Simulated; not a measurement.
# Au: what a guessed cell relaxes into, part 2 of 4

Aim: relax a trial structure of Au and see where it ends.

DFT PBE, scalar-relativistic, plane waves, PAW. The steps go on from the part before.

### 3 Rough relaxation on the coarse mesh

Input file input.yaml:

```yaml
crystal:
  lattice:
    - [4.54057, 0.0, 0.0]
    - [-1.643921, 4.232529, 0.0]
    - [0.0, 0.0, 14.0]
  atoms:
    - { symbol: Au, position: [0.35029467, 0.64970533, 0.5] }
    - { symbol: Au, position: [0.64970533, 0.35029467, 0.5] }
  periodic: [true, true, false]
basis:
  ecutwfc: 420
kpoints:
  mp_grid: { grid: [4, 4, 1] }
hamiltonian:
  xc: pbe
scf:
  occupations: { method: gaussian, width: 0.1 }
  lower_state_search: "off"
output:
  forces: true
  stress: true
  eigenvalues: true
relax:
  adjacent_minimum: "off"
  f_tol: 0.04
  max_steps: 70
  cell: { stress_2d_tol: 0.16 }
```

The run is started by

```sh
$ dft run input.yaml --threads 1 --pin off --max-ram 2560MiB --backend cpu --events-out ev --progress --plain --runs-dir out
```

Output:

```text
Warning: crystal.periodic: the lattice vector that does not repeat stood 0.000° off the slab's normal, 14.000 Å along it as the deck builds it. The run solves the slab on a vector along the normal, 23.800 Å long, with every atom where it was (on the deck's vector they left 14.00 Å outside them, and the widest stretch free of ions among them is 0.00 Å). A fractional position that the run reports is one of the run's cell, which starts as this one, and not of the deck's: it goes into a deck with that cell's vectors. The slab on that cell runs as it stands in a deck that lists each atom with its symbol and moment, types crystal.periodic and leaves out crystal.checkpoint, crystal.saddle_side, crystal.structure_sha256, crystal.space_group, crystal.setting, crystal.reduce_to_primitive, crystal.supercell, crystal.defects and each atom's wyckoff. Where those keys changed the vectors of the plane, lay the indices of each lattice_plane and lattice_line anew on these rows. Along the normal they count this vector already. An outside_sphere can name other atoms there (type this run's as sites). In the order of the run's atom list the slab is: crystal.lattice: [[4.54057, 0.0, 0.0], [-1.643921, 4.232529, 0.0], [0.0, -0.0, 23.8]]; position: [0.35029467000000003, 0.6497053300000001, 0.2941176470588235]; position: [0.64970533, 0.35029467000000003, 0.2941176470588235];
Warning: RAYON_NUM_THREADS=1 ignored (pool sized by the plan → 1); use --threads N
crystal.periodic: the lattice vector that does not repeat stood 0.000° off the slab's normal, 14.000 Å along it as the deck builds it. The run solves the slab on a vector along the normal, 23.800 Å long, with every atom where it was (on the deck's vector they left 14.00 Å outside them, and the widest stretch free of ions among them is 0.00 Å). A fractional position that the run reports is one of the run's cell, which starts as this one, and not of the deck's: it goes into a deck with that cell's vectors. The slab on that cell runs as it stands in a deck that lists each atom with its symbol and moment, types crystal.periodic and leaves out crystal.checkpoint, crystal.saddle_side, crystal.structure_sha256, crystal.space_group, crystal.setting, crystal.reduce_to_primitive, crystal.supercell, crystal.defects and each atom's wyckoff. Where those keys changed the vectors of the plane, lay the indices of each lattice_plane and lattice_line anew on these rows. Along the normal they count this vector already. An outside_sphere can name other atoms there (type this run's as sites). In the order of the run's atom list the slab is: crystal.lattice: [[4.54057, 0.0, 0.0], [-1.643921, 4.232529, 0.0], [0.0, -0.0, 23.8]]; position: [0.35029467000000003, 0.6497053300000001, 0.2941176470588235]; position: [0.64970533, 0.35029467000000003, 0.2941176470588235];
Engine: dft, aarch64-unknown-linux-gnu
Pseudopotentials: kind: paw
Pseudopotential: Au, paw, valence charge 19, recommended cutoff 420 eV (normal), Au.paw
Functional definition: PBE
  parameter kappa = 0.804
  parameter beta = 0.06672455060314922
  exchange = pbe_x(kappa = kappa, mu = beta*pi^2/3)
  correlation = pbe_c(beta = beta)
Crystal: 2 atoms, lattice volume = 457.391 Å³
Basis set: ecut = 420 eV, 9023 PW (Γ), exchange–correlation on 64×64×320 points (8 copies of the dense FFT grid, shifted against one another)
Bands: 23, of which v1, the nominal top of the filled ones, is band 19 counted from 1 (18 counted from 0)
Symmetry: 8 space group operations
Space group: Cmmm (ITA 65), of the structure as read, at distance tolerance 7.7e-5 Å
k-points: 7 of 16
Non-local potential: Au, projectors of the file, l = 0: 3, l = 1: 2, l = 2: 2, l = 3: 1
PAW form: soft (Blöchl's): semilocal exchange-correlation on the pseudo side does not see the compensation charge
PAW one-centre angular grid: Au, 590 points (default); XC on 64 Gauss nodes
Initial density: superposition of atomic densities (neutral atoms: chi_scale 0, normalization atom), corrected by the library's trained network
Initial wavefunctions: pseudopotential atomic-orbital guess
Functional: x = pbe(κ = 0.804, μ = 0.2195149727645171), c = pbe(β = 0.06672455060314922)
SCF iter   1: F=—  HF=-26295.547687 eV  |F-HF|=—  |Δ(HF+E_count)|=         —  Δρ=2.95e-3  dr2=2.95e-2  ethr=1.77e-3  ⟨swp⟩=14.0  Hψ=1137  notcnv=0
preconditioner: auto → LDOS  [insulator: Δε(μ)=0.289 eV  Ē_g=6.872 eV  σ=0.100 eV  W_gap=0.96  n_scr=50 (ndim 8)  ℏωp=8.1 eV  f_vac=0.824  D(μ)=0.35/eV (n_scr^D=2)  ε∞_Penn≈2.4  β→1.0]
SCF iter   2: F=—  HF=-26295.559544 eV  |F-HF|=—  |Δ(HF+E_count)|=   1.19e-2  Δρ=2.79e-3  dr2=4.64e-2  ethr=7.78e-5  ⟨swp⟩=3.0  Hψ=442  notcnv=0
SCF iter   3: F=—  HF=-26295.550612 eV  |F-HF|=—  |Δ(HF+E_count)|=   8.93e-3  Δρ=7.62e-4  dr2=4.04e-3  ethr=7.78e-5  ⟨swp⟩=3.3  Hψ=342  notcnv=0
SCF iter   4: F=—  HF=-26295.549790 eV  |F-HF|=—  |Δ(HF+E_count)|=   8.22e-4  Δρ=2.01e-4  dr2=2.14e-4  ethr=1.06e-5  ⟨swp⟩=3.1  Hψ=320  notcnv=0
SCF iter   5: F=—  HF=-26295.549744 eV  |F-HF|=—  |Δ(HF+E_count)|=   4.60e-5  Δρ=4.89e-5  dr2=2.36e-5  ethr=5.62e-7  ⟨swp⟩=3.3  Hψ=349  notcnv=0
SCF iter   6: F=—  HF=-26295.549823 eV  |F-HF|=—  |Δ(HF+E_count)|=   7.89e-5  Δρ=1.54e-5  dr2=1.05e-6  ethr=6.21e-8  ⟨swp⟩=2.9  Hψ=310  notcnv=0
iter 7 did not close the SCF: its close was put off until two iterations running show no level that it waits for move by more than its bar (scf_convergence_deferred on its scf_iter line)
SCF iter   7: F=-26295.549824 eV  HF=-26295.549824 eV  |F-HF|=4.68e-8  |Δ(HF+E_count)|=   6.78e-7  Δρ=2.34e-6  dr2=3.43e-8  ethr=2.63e-10  ⟨swp⟩=11.4  Hψ=1151  notcnv=0
iter 8 did not close the SCF: its close was put off until two iterations running show no level that it waits for move by more than its bar (scf_convergence_deferred on its scf_iter line)
SCF iter   8: F=-26295.549824 eV  HF=-26295.549824 eV  |F-HF|=7.03e-9  |Δ(HF+E_count)|=   5.32e-8  Δρ=4.06e-7  dr2=6.50e-10  ethr=9.03e-11  ⟨swp⟩=4.6  Hψ=670  notcnv=0
SCF iter   9: F=-26295.549824 eV  HF=-26295.549824 eV  |F-HF|=3.06e-10  |Δ(HF+E_count)|=   7.08e-9  Δρ=4.87e-8  dr2=9.69e-12  ethr=1.71e-12  ⟨swp⟩=3.1  Hψ=569  notcnv=0
SCF 1 converged in 9 iterations: F = -26295.549824 eV  dr2 = 9.69e-12
relax step   1: F+E_penalty+E_count = -26295.54982396 eV  Δ(F+E_penalty+E_count) = +0.000e0 eV  max|allowed force component| = 5.664e0 eV/Å  Δτ_max = 0.0000 Å  P = +3.874 N/m  Ω = 457.391 Å³  fix = [c, alpha, beta]  reactions: c +0.000 N/m  (9 SCF iters, dr2 threshold 1.00e-7 eV, accepted)
Crystal: 2 atoms, lattice volume = 449.782 Å³
Basis set: ecut = 420 eV, 8835 PW (Γ), exchange–correlation on 64×64×320 points (8 copies of the dense FFT grid, shifted against one another)
Initial density: handed on by an earlier stage of this run
Initial wavefunctions: those handed on with the density
iter 1 solved again at ethr=4.60e-4 eV; its pass at ethr=3.10e-3 eV (dr2=1.75e-1 eV) is discarded
SCF iter   1: F=—  HF=-26296.687656 eV  |F-HF|=—  |Δ(HF+E_count)|=         —  Δρ=7.53e-3  dr2=1.77e-1  ethr=4.60e-4  ⟨swp⟩=2.0  Hψ=1162  notcnv=0
preconditioner: auto → LDOS  [insulator: Δε(μ)=0.314 eV  Ē_g=6.698 eV  σ=0.100 eV  W_gap=0.50  n_scr=50 (ndim 8)  ℏωp=8.2 eV  f_vac=0.823  D(μ)=1.42/eV (n_scr^D=4)  ε∞_Penn≈2.5  β→1.0]
SCF iter   2: F=—  HF=-26296.699954 eV  |F-HF|=—  |Δ(HF+E_count)|=   1.23e-2  Δρ=5.10e-3  dr2=1.80e-1  ethr=4.60e-4  ⟨swp⟩=3.3  Hψ=347  notcnv=0
SCF iter   3: F=—  HF=-26296.645327 eV  |F-HF|=—  |Δ(HF+E_count)|=   5.46e-2  Δρ=8.63e-4  dr2=5.52e-3  ethr=4.60e-4  ⟨swp⟩=3.0  Hψ=355  notcnv=0
SCF iter   4: F=—  HF=-26296.644984 eV  |F-HF|=—  |Δ(HF+E_count)|=   3.43e-4  Δρ=2.66e-4  dr2=2.23e-4  ethr=1.45e-5  ⟨swp⟩=2.7  Hψ=329  notcnv=0
SCF iter   5: F=—  HF=-26296.644994 eV  |F-HF|=—  |Δ(HF+E_count)|=   1.04e-5  Δρ=7.57e-5  dr2=3.45e-5  ethr=5.88e-7  ⟨swp⟩=3.7  Hψ=399  notcnv=0
SCF iter   6: F=—  HF=-26296.645038 eV  |F-HF|=—  |Δ(HF+E_count)|=   4.41e-5  Δρ=1.90e-5  dr2=1.02e-6  ethr=9.08e-8  ⟨swp⟩=2.7  Hψ=271  notcnv=0
iter 7 did not close the SCF: its close was put off until two iterations running show no level that it waits for move by more than its bar (scf_convergence_deferred on its scf_iter line)
SCF iter   7: F=-26296.645041 eV  HF=-26296.645041 eV  |F-HF|=8.30e-8  |Δ(HF+E_count)|=   2.64e-6  Δρ=3.06e-6  dr2=5.49e-8  ethr=5.26e-10  ⟨swp⟩=12.6  Hψ=1065  notcnv=0
iter 8 did not close the SCF: its close was put off until two iterations running show no level that it waits for move by more than its bar (scf_convergence_deferred on its scf_iter line)
SCF iter   8: F=-26296.645041 eV  HF=-26296.645041 eV  |F-HF|=1.78e-8  |Δ(HF+E_count)|=   8.17e-8  Δρ=5.30e-7  dr2=1.04e-9  ethr=1.44e-10  ⟨swp⟩=3.9  Hψ=620  notcnv=0
SCF iter   9: F=-26296.645041 eV  HF=-26296.645041 eV  |F-HF|=1.06e-9  |Δ(HF+E_count)|=   1.71e-8  Δρ=8.11e-8  dr2=2.69e-11  ethr=2.75e-12  ⟨swp⟩=3.3  Hψ=561  notcnv=0
SCF 2 converged in 9 iterations: F = -26296.645041 eV  dr2 = 2.69e-11
relax step   2: F+E_penalty+E_count = -26296.64504082 eV  Δ(F+E_penalty+E_count) = -1.095e0 eV  max|allowed force component| = 2.890e-1 eV/Å  Δτ_max = 0.1990 Å  P = -2.207 N/m  Ω = 449.782 Å³  energy of the carried Pulay correction = +2.567e-4 eV  fix = [c, alpha, beta]  reactions: c -0.000 N/m  (9 SCF iters, dr2 threshold 2.00e-7 eV, accepted)
Crystal: 2 atoms, lattice volume = 425.141 Å³
Basis set: ecut = 420 eV, 8359 PW (Γ), exchange–correlation on 64×64×320 points (8 copies of the dense FFT grid, shifted against one another)
iter 1 solved again at ethr=2.27e-5 eV; its pass at ethr=3.10e-3 eV (dr2=8.62e-3 eV) is discarded
SCF iter   1: F=—  HF=-26296.775980 eV  |F-HF|=—  |Δ(HF+E_count)|=         —  Δρ=1.63e-3  dr2=9.12e-3  ethr=2.27e-5  ⟨swp⟩=3.1  Hψ=1188  notcnv=0
preconditioner: auto → LDOS  [insulator: Δε(μ)=0.360 eV  Ē_g=6.758 eV  σ=0.100 eV  W_gap=0.51  n_scr=50 (ndim 8)  ℏωp=8.4 eV  f_vac=0.822  D(μ)=1.47/eV (n_scr^D=4)  ε∞_Penn≈2.6  β→1.0]
SCF iter   2: F=—  HF=-26296.774537 eV  |F-HF|=—  |Δ(HF+E_count)|=   1.44e-3  Δρ=8.92e-4  dr2=3.21e-3  ethr=2.27e-5  ⟨swp⟩=3.3  Hψ=351  notcnv=0
SCF iter   3: F=—  HF=-26296.773987 eV  |F-HF|=—  |Δ(HF+E_count)|=   5.50e-4  Δρ=2.25e-4  dr2=2.69e-4  ethr=8.46e-6  ⟨swp⟩=3.0  Hψ=339  notcnv=0
SCF iter   4: F=—  HF=-26296.773917 eV  |F-HF|=—  |Δ(HF+E_count)|=   6.98e-5  Δρ=3.77e-5  dr2=6.20e-6  ethr=7.08e-7  ⟨swp⟩=3.1  Hψ=307  notcnv=0
SCF iter   5: F=—  HF=-26296.773965 eV  |F-HF|=—  |Δ(HF+E_count)|=   4.86e-5  Δρ=1.46e-5  dr2=1.25e-6  ethr=1.63e-8  ⟨swp⟩=3.1  Hψ=341  notcnv=0
iter 6 did not close the SCF: its close was put off until two iterations running show no level that it waits for move by more than its bar (scf_convergence_deferred on its scf_iter line)
SCF iter   6: F=-26296.773966 eV  HF=-26296.773966 eV  |F-HF|=1.63e-7  |Δ(HF+E_count)|=   6.09e-7  Δρ=3.10e-6  dr2=3.60e-8  ethr=5.26e-10  ⟨swp⟩=9.0  Hψ=1124  notcnv=0
iter 7 did not close the SCF: its close was put off until two iterations running show no level that it waits for move by more than its bar (scf_convergence_deferred on its scf_iter line)
SCF iter   7: F=-26296.773966 eV  HF=-26296.773966 eV  |F-HF|=1.53e-8  |Δ(HF+E_count)|=   1.58e-7  Δρ=6.90e-7  dr2=9.82e-10  ethr=9.49e-11  ⟨swp⟩=4.3  Hψ=639  notcnv=0
SCF iter   8: F=-26296.773966 eV  HF=-26296.773966 eV  |F-HF|=1.77e-9  |Δ(HF+E_count)|=   1.38e-8  Δρ=8.61e-8  dr2=1.81e-11  ethr=2.58e-12  ⟨swp⟩=2.7  Hψ=556  notcnv=0
SCF 3 converged in 8 iterations: F = -26296.773966 eV  dr2 = 1.81e-11
relax step   3: F+E_penalty+E_count = -26296.77396622 eV  Δ(F+E_penalty+E_count) = -1.289e-1 eV  max|allowed force component| = 9.004e-3 eV/Å  Δτ_max = 0.0333 Å  P = -1.090 N/m  Ω = 425.141 Å³  energy of the carried Pulay correction = +1.119e-3 eV  fix = [c, alpha, beta]  reactions: c -0.000 N/m  (8 SCF iters, dr2 threshold 2.00e-7 eV, accepted)
[... 18 lines left out ...]
relax step   4: F+E_penalty+E_count = -26296.80672274 eV  Δ(F+E_penalty+E_count) = -3.276e-2 eV  max|allowed force component| = 1.357e-1 eV/Å  Δτ_max = 0.0192 Å  P = -0.305 N/m  Ω = 412.808 Å³  energy of the carried Pulay correction = +1.568e-3 eV  fix = [c, alpha, beta]  reactions: c -0.000 N/m  (10 SCF iters, dr2 threshold 2.00e-7 eV, accepted)
[... 17 lines left out ...]
relax step   5: F+E_penalty+E_count = -26296.83658556 eV  Δ(F+E_penalty+E_count) = -2.986e-2 eV  max|allowed force component| = 1.736e-1 eV/Å  Δτ_max = 0.0642 Å  P = +1.084 N/m  Ω = 398.973 Å³  energy of the carried Pulay correction = +2.088e-3 eV  fix = [c, alpha, beta]  reactions: c +0.000 N/m  (9 SCF iters, dr2 threshold 2.00e-7 eV, accepted)
[... 17 lines left out ...]
relax step   6: F+E_penalty+E_count = -26296.85939762 eV  Δ(F+E_penalty+E_count) = -2.281e-2 eV  max|allowed force component| = 7.694e-3 eV/Å  Δτ_max = 0.0275 Å  P = -0.064 N/m  Ω = 410.129 Å³  energy of the carried Pulay correction = +1.668e-3 eV  fix = [c, alpha, beta]  reactions: c -0.000 N/m  (9 SCF iters, dr2 threshold 2.00e-7 eV, accepted)
Basis set: ecut = 420 eV, 8061 PW (Γ), exchange–correlation on 60×60×320 points (8 copies of the dense FFT grid, shifted against one another)
Initial wavefunctions: pseudopotential atomic-orbital guess (no wavefunctions were taken with the density)
iter 1 solved again at ethr=2.32e-6 eV; its pass at ethr=3.10e-3 eV (dr2=8.80e-4 eV) is discarded
SCF iter   1: F=—  HF=-26296.855723 eV  |F-HF|=—  |Δ(HF+E_count)|=         —  Δρ=1.28e-4  dr2=7.06e-6  ethr=2.32e-6  ⟨swp⟩=5.0  Hψ=1702  notcnv=0
eigensolver tolerance schedule: the retry pair's looser diagonalisation over-reported the residual by 123.62 of it (diagonalisation noise at 0.10 of the residual, at the tolerance the schedule requests for it); recorded, not acted on — ethr = c·dr2/N_el stays at c = 1.0e-1
preconditioner: auto → Resta (q_TF=auto, 1.835 Å⁻¹)  ε∞=2.4  [insulator: Δε(μ)=0.653 eV  Ē_g=7.145 eV  σ=0.100 eV  W_gap=1.00  n_scr=54 (ndim 8)  ℏωp=8.6 eV  f_vac=0.823  D(μ)=0.00/eV (n_scr^D=0)  ε∞_Penn≈2.4  vacuum switching on, ρ_ref=3.7e-3 e/Å³]
SCF iter   2: F=—  HF=-26296.857184 eV  |F-HF|=—  |Δ(HF+E_count)|=   1.46e-3  Δρ=6.33e-5  dr2=1.60e-6  ethr=1.86e-8  ⟨swp⟩=3.6  Hψ=375  notcnv=0
SCF iter   3: F=—  HF=-26296.858082 eV  |F-HF|=—  |Δ(HF+E_count)|=   8.98e-4  Δρ=1.01e-5  dr2=2.49e-7  ethr=4.22e-9  ⟨swp⟩=2.9  Hψ=314  notcnv=0
SCF iter   4: F=—  HF=-26296.858108 eV  |F-HF|=—  |Δ(HF+E_count)|=   2.60e-5  Δρ=2.81e-6  dr2=7.83e-9  ethr=6.55e-10  ⟨swp⟩=2.6  Hψ=326  notcnv=0
SCF iter   5: F=—  HF=-26296.858112 eV  |F-HF|=—  |Δ(HF+E_count)|=   3.79e-6  Δρ=6.00e-7  dr2=5.59e-10  ethr=2.06e-11  ⟨swp⟩=3.4  Hψ=411  notcnv=0
iter 6 met the thresholds in force, and the SCF goes on: an eigenvalue changes by 1.40 meV, over its tolerance of 1.02 meV (output.eigenvalues, Limitations)
SCF iter   6: F=-26296.858112 eV  HF=-26296.858112 eV  |F-HF|=8.96e-9  |Δ(HF+E_count)|=   1.83e-7  Δρ=1.22e-7  dr2=2.96e-11  ethr=1.00e-12  ⟨swp⟩=16.6  Hψ=996  notcnv=0
iter 7 met the thresholds in force, and the SCF goes on: an eigenvalue changes by 2.50 meV, over its tolerance of 1.01 meV (output.eigenvalues, Limitations)
SCF iter   7: F=-26296.858112 eV  HF=-26296.858112 eV  |F-HF|=3.68e-9  |Δ(HF+E_count)|=   5.26e-9  Δρ=3.38e-8  dr2=4.12e-12  ethr=1.00e-12  ⟨swp⟩=3.9  Hψ=640  notcnv=0
Mixer restart at iter 7: flushing history
SCF iter   8: F=-26296.858112 eV  HF=-26296.858112 eV  |F-HF|=1.82e-11  |Δ(HF+E_count)|=   3.75e-9  Δρ=2.32e-8  dr2=3.82e-12  ethr=1.00e-12  ⟨swp⟩=4.6  Hψ=646  notcnv=0
SCF 7 converged in 8 iterations: F = -26296.858112 eV  dr2 = 3.82e-12
relax step   7: F+E_penalty+E_count = -26296.85811208 eV  Δ(F+E_penalty+E_count) = +1.286e-3 eV  max|allowed force component| = 6.708e-3 eV/Å  Δτ_max = 0.0000 Å  P = -0.067 N/m  Ω = 410.129 Å³  fix = [c, alpha, beta]  reactions: c -0.000 N/m  stress off target by 1.18e-1 N/m on what of the cell is left free  SCF on the basis re-selected at this cell (its energy is not comparable with the rows above)  (8 SCF iters)
basis re-selected at this cell: Δ(F+E_penalty+E_count) = +1.286e-3 eV, ΔP = -0.003 N/m vs the last step (what re-selecting the basis moved, of the pressure what is left beyond the Pulay correction that the steps carried, after the strain that the cell walked since its last selection, with what the two solves' SCF thresholds leave and, on support functions, any second-order correction that the steps lacked; it is no measure of the basis error at this ecutwfc). The dense FFT grid was sized anew with the basis: this SCF ran on 30×30×160 points, the steps before it on 32×32×160, so part of this shift can come from that change (see relax.cell in the input reference). This SCF's stress stands 1.18e-1 N/m from its target on what of the cell is left free (relax.cell.stress_2d_tol is 1.60e-1 N/m) and its largest allowed force component is 6.71e-3 eV/Å (relax.f_tol is 4.00e-2 eV/Å): within both
SCF converged after 8 iterations
an eigenvalue changed by more than its tolerance at an iteration that met the thresholds in force, so the SCF went on 2 times, its first undamped step at iteration 7: the last check found none over its tolerance
Free energy (F): -26296.858112 eV
Harris-Foulkes:  -26296.858112 eV  (|F-HF|=1.82e-11)
Internal energy: -26296.858112 eV  (E = F + TS)
E sigma→0 (E₀):  -26296.858112 eV
Entropy (-TS):   -0.000000 eV (-0.000 meV/atom)
Fermi energy:    -5.919571 eV
--- Per-component energies (eV) ---
  E_band       = -1365.689224
  E_kinetic    = 1208.987405
  E_local      = -45816.630738  (includes V_loc(G=0)·N_el)
  E_nonlocal   = 147.691728
  E_hartree    = 22182.858561
  E_xc         = -453.455887
  E_vxc        = -546.552695  (∫ρ·V_xc dr)
  E_paw        = -19413.916076  (= ΣΔE_a)
  E_vpaw       = -724.905085  (= ΣTr[D̂ρ^β])
  E_aug_tail   = 0.002876  (compensation charges beyond the density's cutoff)
  E_ewald      = 15847.604019
  E_smearing   = -0.000000  (= −TS)
  E_closure    = 0.000000  (closes the sum)
  Σ components = -26296.858112   (vs F -26296.858112, Δ=0.00e0)
--- Forces (eV/Å), atoms counted from 1 ---
  atom   1  Au    -0.00670777     0.00459065     0.00000000
  atom   2  Au     0.00670777    -0.00459065     0.00000000
  max |Σ_I F_I| component: 0.00e0 eV/Å
--- 2D stress c σ (N/m, compression-positive) ---
       -0.085372       0.047654       0.000000
        0.047654      -0.048354       0.000000
        0.000000       0.000000       0.000000
  P = ½ c Tr σ = -0.0669 N/m
--- Band table (eV; the first three rows and the last of 7) ---
  k-point 0: bands = ["-110.0301", "-109.9968", "-61.7495", "-61.7428", "-61.4668", "-61.4653", "-61.2045", "-61.1462", "-11.3030", "-9.3523", "-9.2743", "-9.0823", "-9.0572", "-8.8004", "-8.7064", "-8.2960", "-7.3772", "-7.3613", "-7.2734", "-3.3871", "-0.2131 (-0.2293°)", "0.2171", "0.8316"]
  k-point 1: bands = ["-110.0259", "-110.0010", "-61.7577", "-61.7146", "-61.4961", "-61.4563", "-61.1971", "-61.1536", "-10.8585", "-9.9954", "-9.9111", "-9.2001", "-9.0045", "-8.0964", "-7.9977", "-7.7800", "-7.6610", "-7.3425", "-7.2151", "-2.4442", "-2.2684", "0.1742", "0.3958"]
  k-point 2: bands = ["-110.0190", "-110.0079", "-61.7667", "-61.6726", "-61.5388", "-61.4469", "-61.1851", "-61.1657", "-10.5883", "-10.2030", "-10.1349", "-9.3074", "-8.9511", "-7.8853", "-7.7903", "-7.7367", "-7.0815", "-7.0165", "-6.2458", "-5.5840", "-1.1773", "-0.7802", "0.7138"]
  k-point 6: bands = ["-110.0191", "-110.0078", "-61.7616", "-61.6726", "-61.5450", "-61.4459", "-61.1852", "-61.1656", "-10.6180", "-10.2577", "-10.1039", "-9.2864", "-8.9374", "-7.9114", "-7.7896", "-7.7473", "-7.0941", "-6.9426", "-6.2925", "-5.5931", "-1.0708", "-0.8019", "0.6669"]
  ° read free of the cell's end (the report's vacuum.weakly_bound_levels)
--- Relaxed structure (6 steps of the walk, 6 accepted, 1 SCFs on fresh bases) ---
  F+E_penalty+E_count = -26296.85811208 eV   max|allowed force component| = 6.708e-3 eV/Å   (the final SCF, on the basis selected at the relaxed cell)
  cell:  # Å, volume = 410.1291 Å³
    - [4.457227342267288, -0.3610382698338407, 0.0]
    - [-1.95029137064907, 4.024125716539121, 0.0]
    - [0.0, 0.0, 23.8]
  atoms:
    - { symbol: Au, position: [0.3340879487958563, 0.6659120512041439, 0.29411764705882354] }
    - { symbol: Au, position: [0.6659120512041439, 0.3340879487958563, 0.29411764705882354] }
```

It took 1.7 min on 1 thread of Arm Neoverse N1, shared host; peak memory 0.56 GiB.

Step by step:

```csv
step,energy from step 1 (eV/cell),largest force component (eV/Å),area (Å²)
1,0.0000,5.6637,19.218
2,-1.0952,0.2890,18.898
3,-1.2241,0.0090,17.863
4,-1.2569,0.1357,17.345
5,-1.2868,0.1736,16.764
6,-1.3096,0.0077,17.232
7,-1.3083,0.0067,17.232
```

Step 1 is the start. The plane-wave basis is chosen anew at step 7, where the geometry repeats and the energy can jump. The program itself set the box along c to 23.8 Å, to cut off the images.

```csv
,before,after
a (Å),4.541,4.472
b (Å),4.541,4.472
γ (°),111.2,120.5
area (Å²/atom),9.61,8.62
thickness between outermost nuclei (Å),0.00,0.00
shortest distance (Å),2.244,2.575
layer group,cmmm (No. 47),cmmm (No. 47)
```

(Continued in part 3 of 4.)
